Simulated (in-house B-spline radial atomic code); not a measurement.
# No⁶⁹⁺: excited configurations in jj coupling

Aim: the energies of several excited configurations of No⁶⁹⁺ above a reference configuration, each from its own self-consistent run.

The numbers are computed with in-house B-spline radial atomic code version 1 (Dirac-Hartree-Fock, average of configuration, Fermi nucleus, basis-set limit), except any that are marked as measured or tabulated.

### 1 The atom as given

- element: nobelium (Z = 102)
- charge: +69
- electrons: 33
- configuration: 1s2 2s2 2p6 3s2 3p6 3d10 4s2 4p-2 4p+1
- Hamiltonian: Dirac-Coulomb
- nucleus: Fermi, rms radius 5.899 fm

In configurations, a minus sign after the shell means j = l − 1/2 and a plus sign j = l + 1/2; the count of electrons follows.

Settings, as recorded:

```ini
Z = 102
electrons = 33.0
configuration = 1s2 2s2 2p6 3s2 3p6 3d10 4s2 4p-2 4p+1
hamiltonian = dirac
method = hf
spin_polarised = False
nucleus = fermi
rms_radius = 5.8989240695087215
mass_number = 259
atomic_mass = 259.100998364
speed_of_light = 137.035999084
```

The reference is known from an earlier run: -32409.502452 hartree in all. Up to eight levels, counted from the top:

```csv
orbital,occupation,energy (eV),<r> (bohr)
3s1/2,2,-12065.5,0.1232
3p1/2,2,-11647.3,0.1148
3p3/2,4,-10024.3,0.1342
3d3/2,4,-9404.58,0.1149
3d5/2,6,-9094.91,0.1204
4s1/2,2,-5861.12,0.2459
4p1/2,2,-5674.12,0.2404
4p3/2,1,-5117.50,0.2676
```

### 2 Run with 1s2 2s2 2p6 3s2 3p6 3d10 4s2 4p+2 8s1

Settings: those of step 1 with these lines changed.

```diff
@@ -2,3 +2,3 @@
 electrons = 33.0
-configuration = 1s2 2s2 2p6 3s2 3p6 3d10 4s2 4p-2 4p+1
+configuration = 1s2 2s2 2p6 3s2 3p6 3d10 4s2 4p+2 8s1
 hamiltonian = dirac
```

From the run's result record (rounded, not every field):

```text
{
  "status": "converged",
  "iterations": 8,
  "energy [hartree]": {"total": -32225.2563503, "kinetic": 43209.3182124, "nuclear": -79868.8144649, "coulomb": 4812.1088162, "exact_exchange": -377.868913946},
  "breit [hartree]": {"gaunt": 57.19025, "retardation": -5.69026, "frequency_dependence": -1.635752},
  "qed [hartree]": {"self_energy": 53.87603, "uehling": -16.01316, "wichmann_kroll": 0.9459856},
  "recoil [hartree]": 0.03981591,
  "total_with_corrections [hartree]": -32136.5434404,
  "orbitals [hartree, bohr; first row names the columns]": [
    ["name", "occ", "eps", "<r>"],
    ["1s1/2", 2.0, -5700.3515, 0.011618],
    ["2s1/2", 2.0, -1253.3101, 0.047728],
    ["2p1/2", 2.0, -1218.4026, 0.038029],
    ["2p3/2", 4.0, -978.94827, 0.049606],
    ["3s1/2", 2.0, -447.0738, 0.12308],
    ["3p1/2", 2.0, -431.41661, 0.11486],
    ["3p3/2", 4.0, -372.04164, 0.13397],
    ["3d3/2", 4.0, -349.24992, 0.1147],
    ["3d5/2", 6.0, -337.93429, 0.12021],
    ["4s1/2", 2.0, -217.74756, 0.2452],
    ["4p3/2", 2.0, -190.44534, 0.26647],
    ["8s1/2", 1.0, -44.956219, 1.1678]
  ],
  "sum_r [bohr^k]": {"-1": 783.3803, "1": 4.776089, "2": 2.150672},
  "energy_minus_base [hartree]": 184.246102,
  "energy_minus_base_with_corrections [hartree]": 183.609687
}
```

It took 0.75 s on 1 thread, shared host.

energy_minus_base is the energy less that of the reference run.

### 3 Run with 1s2 2s2 2p6 3s2 3p6 3d-4 3d+5 4s2 4p+3 6g+1

Settings: those of step 2 with these lines changed.

```diff
@@ -2,3 +2,3 @@
 electrons = 33.0
-configuration = 1s2 2s2 2p6 3s2 3p6 3d10 4s2 4p+2 8s1
+configuration = 1s2 2s2 2p6 3s2 3p6 3d-4 3d+5 4s2 4p+3 6g+1
 hamiltonian = dirac
```

Results of the run:

```text
{
  "status": "converged",
  "iterations": 8,
  "energy [hartree]": {"total": -32102.9453159, "kinetic": 43096.7225996, "nuclear": -79570.7816396, "coulomb": 4740.49839101, "exact_exchange": -369.384666988},
  "breit [hartree]": {"gaunt": 56.98423, "retardation": -5.671629, "frequency_dependence": -1.660977},
  "qed [hartree]": {"self_energy": 53.89786, "uehling": -16.01045, "wichmann_kroll": 0.9459133},
  "recoil [hartree]": 0.03994817,
  "total_with_corrections [hartree]": -32014.4204237,
  "orbitals [hartree, bohr; first row names the columns]": [
    ["name", "occ", "eps", "<r>"],
    ["1s1/2", 2.0, -5703.3666, 0.011618],
    ["2s1/2", 2.0, -1256.4689, 0.047717],
    ["2p1/2", 2.0, -1221.6325, 0.038026],
    ["2p3/2", 4.0, -982.01486, 0.049575],
    ["3s1/2", 2.0, -448.82265, 0.12279],
    ["3p1/2", 2.0, -433.43277, 0.11455],
    ["3p3/2", 4.0, -373.49213, 0.13357],
    ["3d3/2", 4.0, -351.38816, 0.11424],
    ["3d5/2", 5.0, -339.92685, 0.11972],
    ["4s1/2", 2.0, -218.20578, 0.24446],
    ["4p3/2", 3.0, -190.53385, 0.26555],
    ["6g9/2", 1.0, -69.15676, 0.6138]
  ],
  "sum_r [bohr^k]": {"-1": 780.4583, "1": 4.356864, "2": 1.114448},
  "energy_minus_base [hartree]": 306.557136,
  "energy_minus_base_with_corrections [hartree]": 305.732704
}
```

Run time: 0.84 s. Hardware: 1 thread, shared host.

### 4 1s2 2s2 2p6 3s2 3p6 3d10 4s1 4p-1 4p+2 6d-1

Settings: those of step 3 with these lines changed.

```diff
@@ -2,3 +2,3 @@
 electrons = 33.0
-configuration = 1s2 2s2 2p6 3s2 3p6 3d-4 3d+5 4s2 4p+3 6g+1
+configuration = 1s2 2s2 2p6 3s2 3p6 3d10 4s1 4p-1 4p+2 6d-1
 hamiltonian = dirac
```

Results of the run:

```text
{
  "status": "converged",
  "iterations": 8,
  "energy [hartree]": {"total": -32248.4941442, "kinetic": 43224.687436, "nuclear": -79938.3121378, "coulomb": 4839.30200407, "exact_exchange": -374.171446474},
  "breit [hartree]": {"gaunt": 57.37127, "retardation": -5.707228, "frequency_dependence": -1.628318},
  "qed [hartree]": {"self_energy": 53.61218, "uehling": -15.93343, "wichmann_kroll": 0.9419973},
  "recoil [hartree]": 0.0394556,
  "total_with_corrections [hartree]": -32159.7982193,
  "orbitals [hartree, bohr; first row names the columns]": [
    ["name", "occ", "eps", "<r>"],
    ["1s1/2", 2.0, -5699.0023, 0.011618],
    ["2s1/2", 2.0, -1252.1144, 0.047739],
    ["2p1/2", 2.0, -1217.4143, 0.038027],
    ["2p3/2", 4.0, -977.83086, 0.049612],
    ["3s1/2", 2.0, -446.02696, 0.12323],
    ["3p1/2", 2.0, -430.63929, 0.11487],
    ["3p3/2", 4.0, -371.11534, 0.134],
    ["3d3/2", 4.0, -348.37349, 0.11474],
    ["3d5/2", 6.0, -337.00455, 0.12025],
    ["4s1/2", 1.0, -217.40008, 0.24514],
    ["4p1/2", 1.0, -210.37182, 0.23948],
    ["4p3/2", 2.0, -189.51356, 0.26678],
    ["6d3/2", 1.0, -74.863869, 0.65888]
  ],
  "sum_r [bohr^k]": {"-1": 784.0595, "1": 4.262934, "2": 1.118244},
  "energy_minus_base [hartree]": 161.008308,
  "energy_minus_base_with_corrections [hartree]": 160.354908
}
```

Run time: 0.82 s. Hardware: 1 thread, shared host.

### 5 Run with 1s2 2s2 2p6 3s2 3p-2 3p+3 3d10 4s2 4p+4

Settings: those of step 4 with these lines changed.

```diff
@@ -2,3 +2,3 @@
 electrons = 33.0
-configuration = 1s2 2s2 2p6 3s2 3p6 3d10 4s1 4p-1 4p+2 6d-1
+configuration = 1s2 2s2 2p6 3s2 3p-2 3p+3 3d10 4s2 4p+4
 hamiltonian = dirac
```

Results of the run:

```text
{
  "status": "converged",
  "iterations": 8,
  "energy [hartree]": {"total": -32188.5213324, "kinetic": 43165.1260547, "nuclear": -79805.1087017, "coulomb": 4825.28064762, "exact_exchange": -373.81933302},
  "breit [hartree]": {"gaunt": 56.91217, "retardation": -5.659911, "frequency_dependence": -1.613294},
  "qed [hartree]": {"self_energy": 53.82052, "uehling": -16.00722, "wichmann_kroll": 0.945639},
  "recoil [hartree]": 0.03982915,
  "total_with_corrections [hartree]": -32100.0835945,
  "orbitals [hartree, bohr; first row names the columns]": [
    ["name", "occ", "eps", "<r>"],
    ["1s1/2", 2.0, -5700.8453, 0.011618],
    ["2s1/2", 2.0, -1253.3848, 0.04772],
    ["2p1/2", 2.0, -1218.6198, 0.03802],
    ["2p3/2", 4.0, -978.95402, 0.049624],
    ["3s1/2", 2.0, -446.00713, 0.12291],
    ["3p1/2", 2.0, -430.79335, 0.11469],
    ["3p3/2", 3.0, -371.45602, 0.13398],
    ["3d3/2", 4.0, -348.69237, 0.11447],
    ["3d5/2", 6.0, -337.15167, 0.11994],
    ["4s1/2", 2.0, -216.88408, 0.24516],
    ["4p3/2", 4.0, -189.03185, 0.26622]
  ],
  "sum_r [bohr^k]": {"-1": 782.7556, "1": 4.003069, "2": 0.7691933},
  "energy_minus_base [hartree]": 220.98112,
  "energy_minus_base_with_corrections [hartree]": 220.069533
}
```

Wall time 0.62 s (1 thread, shared host).

### 6 Configuration 1s2 2s2 2p6 3s2 3p-2 3p+3 3d10 4s2 4p-1 4p+2 5d+1

Settings: those of step 5 with these lines changed.

```diff
@@ -2,3 +2,3 @@
 electrons = 33.0
-configuration = 1s2 2s2 2p6 3s2 3p-2 3p+3 3d10 4s2 4p+4
+configuration = 1s2 2s2 2p6 3s2 3p-2 3p+3 3d10 4s2 4p-1 4p+2 5d+1
 hamiltonian = dirac
```

Results of the run:

```text
{
  "status": "converged",
  "iterations": 8,
  "energy [hartree]": {"total": -32128.9193223, "kinetic": 43159.6566285, "nuclear": -79708.081221, "coulomb": 4786.33829883, "exact_exchange": -366.833028598},
  "breit [hartree]": {"gaunt": 56.87413, "retardation": -5.62224, "frequency_dependence": -1.543332},
  "qed [hartree]": {"self_energy": 53.80017, "uehling": -16.03072, "wichmann_kroll": 0.9471868},
  "recoil [hartree]": 0.03952317,
  "total_with_corrections [hartree]": -32040.4546049,
  "orbitals [hartree, bohr; first row names the columns]": [
    ["name", "occ", "eps", "<r>"],
    ["1s1/2", 2.0, -5702.0252, 0.011618],
    ["2s1/2", 2.0, -1254.5536, 0.047719],
    ["2p1/2", 2.0, -1220.0116, 0.03801],
    ["2p3/2", 4.0, -980.05323, 0.049628],
    ["3s1/2", 2.0, -446.95091, 0.12292],
    ["3p1/2", 2.0, -431.97943, 0.11464],
    ["3p3/2", 3.0, -372.2983, 0.13354],
    ["3d3/2", 4.0, -349.7399, 0.11444],
    ["3d5/2", 6.0, -338.1302, 0.11989],
    ["4s1/2", 2.0, -217.38721, 0.2447],
    ["4p1/2", 1.0, -210.82525, 0.23881],
    ["4p3/2", 2.0, -189.76401, 0.26623],
    ["5d5/2", 1.0, -108.39613, 0.44273]
  ],
  "sum_r [bohr^k]": {"-1": 781.8047, "1": 4.149437, "2": 0.8942038},
  "energy_minus_base [hartree]": 280.58313,
  "energy_minus_base_with_corrections [hartree]": 279.698523
}
```

It took 0.81 s on 1 thread, shared host.

### 7 Configuration 1s2 2s2 2p6 3s2 3p6 3d10 4s2 4p+3

Settings: those of step 6 with these lines changed.

```diff
@@ -2,3 +2,3 @@
 electrons = 33.0
-configuration = 1s2 2s2 2p6 3s2 3p-2 3p+3 3d10 4s2 4p-1 4p+2 5d+1
+configuration = 1s2 2s2 2p6 3s2 3p6 3d10 4s2 4p+3
 hamiltonian = dirac
```

Results of the run:

```text
{
  "status": "converged",
  "iterations": 8,
  "energy [hartree]": {"total": -32368.5729776, "kinetic": 43355.6115915, "nuclear": -80254.7917669, "coulomb": 4913.00403561, "exact_exchange": -382.396837793},
  "breit [hartree]": {"gaunt": 57.44966, "retardation": -5.739952, "frequency_dependence": -1.664659},
  "qed [hartree]": {"self_energy": 53.88462, "uehling": -16.00168, "wichmann_kroll": 0.9454059},
  "recoil [hartree]": 0.03990552,
  "total_with_corrections [hartree]": -32279.6596788,
  "orbitals [hartree, bohr; first row names the columns]": [
    ["name", "occ", "eps", "<r>"],
    ["1s1/2", 2.0, -5696.5425, 0.011618],
    ["2s1/2", 2.0, -1249.8631, 0.047736],
    ["2p1/2", 2.0, -1214.844, 0.038037],
    ["2p3/2", 4.0, -975.55975, 0.049615],
    ["3s1/2", 2.0, -444.14746, 0.12315],
    ["3p1/2", 2.0, -428.41428, 0.11495],
    ["3p3/2", 4.0, -369.21819, 0.13408],
    ["3d3/2", 4.0, -346.25003, 0.11483],
    ["3d5/2", 6.0, -334.98453, 0.12034],
    ["4s1/2", 2.0, -215.72481, 0.24588],
    ["4p3/2", 3.0, -188.29147, 0.26737]
  ],
  "sum_r [bohr^k]": {"-1": 787.1641, "1": 3.880963, "2": 0.713613},
  "energy_minus_base [hartree]": 40.9294745,
  "energy_minus_base_with_corrections [hartree]": 40.493449
}
```

Wall time 0.63 s (1 thread, shared host).

### 8 Configuration 1s2 2s2 2p6 3s2 3p6 3d10 4s2 4p-1 4p+2

Settings: those of step 7 with these lines changed.

```diff
@@ -2,3 +2,3 @@
 electrons = 33.0
-configuration = 1s2 2s2 2p6 3s2 3p6 3d10 4s2 4p+3
+configuration = 1s2 2s2 2p6 3s2 3p6 3d10 4s2 4p-1 4p+2
 hamiltonian = dirac
```

Results of the run:

```text
{
  "status": "converged",
  "iterations": 8,
  "energy [hartree]": {"total": -32389.1674441, "kinetic": 43439.1546995, "nuclear": -80371.2761309, "coulomb": 4923.50617711, "exact_exchange": -380.552189782},
  "breit [hartree]": {"gaunt": 57.62479, "retardation": -5.738573, "frequency_dependence": -1.62334},
  "qed [hartree]": {"self_energy": 53.90036, "uehling": -16.02316, "wichmann_kroll": 0.946889},
  "recoil [hartree]": 0.03967591,
  "total_with_corrections [hartree]": -32300.0408052,
  "orbitals [hartree, bohr; first row names the columns]": [
    ["name", "occ", "eps", "<r>"],
    ["1s1/2", 2.0, -5695.706, 0.011619],
    ["2s1/2", 2.0, -1249.3765, 0.04774],
    ["2p1/2", 2.0, -1214.4844, 0.038034],
    ["2p3/2", 4.0, -975.03849, 0.049622],
    ["3s1/2", 2.0, -443.77281, 0.12319],
    ["3p1/2", 2.0, -428.22061, 0.11494],
    ["3p3/2", 4.0, -368.80214, 0.13414],
    ["3d3/2", 4.0, -345.93015, 0.11487],
    ["3d5/2", 6.0, -334.60744, 0.12038],
    ["4s1/2", 2.0, -215.55808, 0.24589],
    ["4p1/2", 1.0, -208.89319, 0.24016],
    ["4p3/2", 2.0, -188.17782, 0.26748]
  ],
  "sum_r [bohr^k]": {"-1": 788.3064, "1": 3.854723, "2": 0.6985733},
  "energy_minus_base [hartree]": 20.335008,
  "energy_minus_base_with_corrections [hartree]": 20.1123225
}
```

Run time: 0.68 s. Hardware: 1 thread, shared host.

### 9 All configurations in order

| net move | configuration | energy above the reference (eV) | with Breit, QED, recoil (eV) | largest <r> (bohr) |
| --- | --- | --- | --- | --- |
| 4p1/2 → 4p3/2 | 1s2 2s2 2p6 3s2 3p6 3d10 4s2 4p-1 4p+2 | 553.34 | 547.28 | 0.267 |
| 2×4p1/2 → 2×4p3/2 | 1s2 2s2 2p6 3s2 3p6 3d10 4s2 4p+3 | 1113.75 | 1101.88 | 0.267 |
| 4p1/2, 4s → 4p3/2, 6d3/2 | 1s2 2s2 2p6 3s2 3p6 3d10 4s1 4p-1 4p+2 6d-1 | 4381.26 | 4363.48 | 0.659 |
| 2×4p1/2 → 4p3/2, 8s | 1s2 2s2 2p6 3s2 3p6 3d10 4s2 4p+2 8s1 | 5013.59 | 4996.27 | 1.17 |
| 3p3/2, 2×4p1/2 → 3×4p3/2 | 1s2 2s2 2p6 3s2 3p-2 3p+3 3d10 4s2 4p+4 | 6013.20 | 5988.40 | 0.266 |
| 3p3/2, 4p1/2 → 4p3/2, 5d5/2 | 1s2 2s2 2p6 3s2 3p-2 3p+3 3d10 4s2 4p-1 4p+2 5d+1 | 7635.06 | 7610.98 | 0.443 |
| 3d5/2, 2×4p1/2 → 2×4p3/2, 6g9/2 | 1s2 2s2 2p6 3s2 3p6 3d-4 3d+5 4s2 4p+3 6g+1 | 8341.84 | 8319.41 | 0.614 |

At the bottom stands 4p1/2 → 4p3/2 (553.34 eV), at the top 3d5/2, 2×4p1/2 → 2×4p3/2, 6g9/2 (8341.84 eV). 3 of them lie more than 2 % above the ionisation threshold that Koopmans' theorem gives (5117.50 eV), where such states can decay by emitting an electron. Two partly filled shells share a symmetry and can mix in the average, which may lower the energy, for: 3p3/2, 4p1/2 → 4p3/2, 5d5/2. These are averages over configurations, without correlation, not spectroscopic levels.
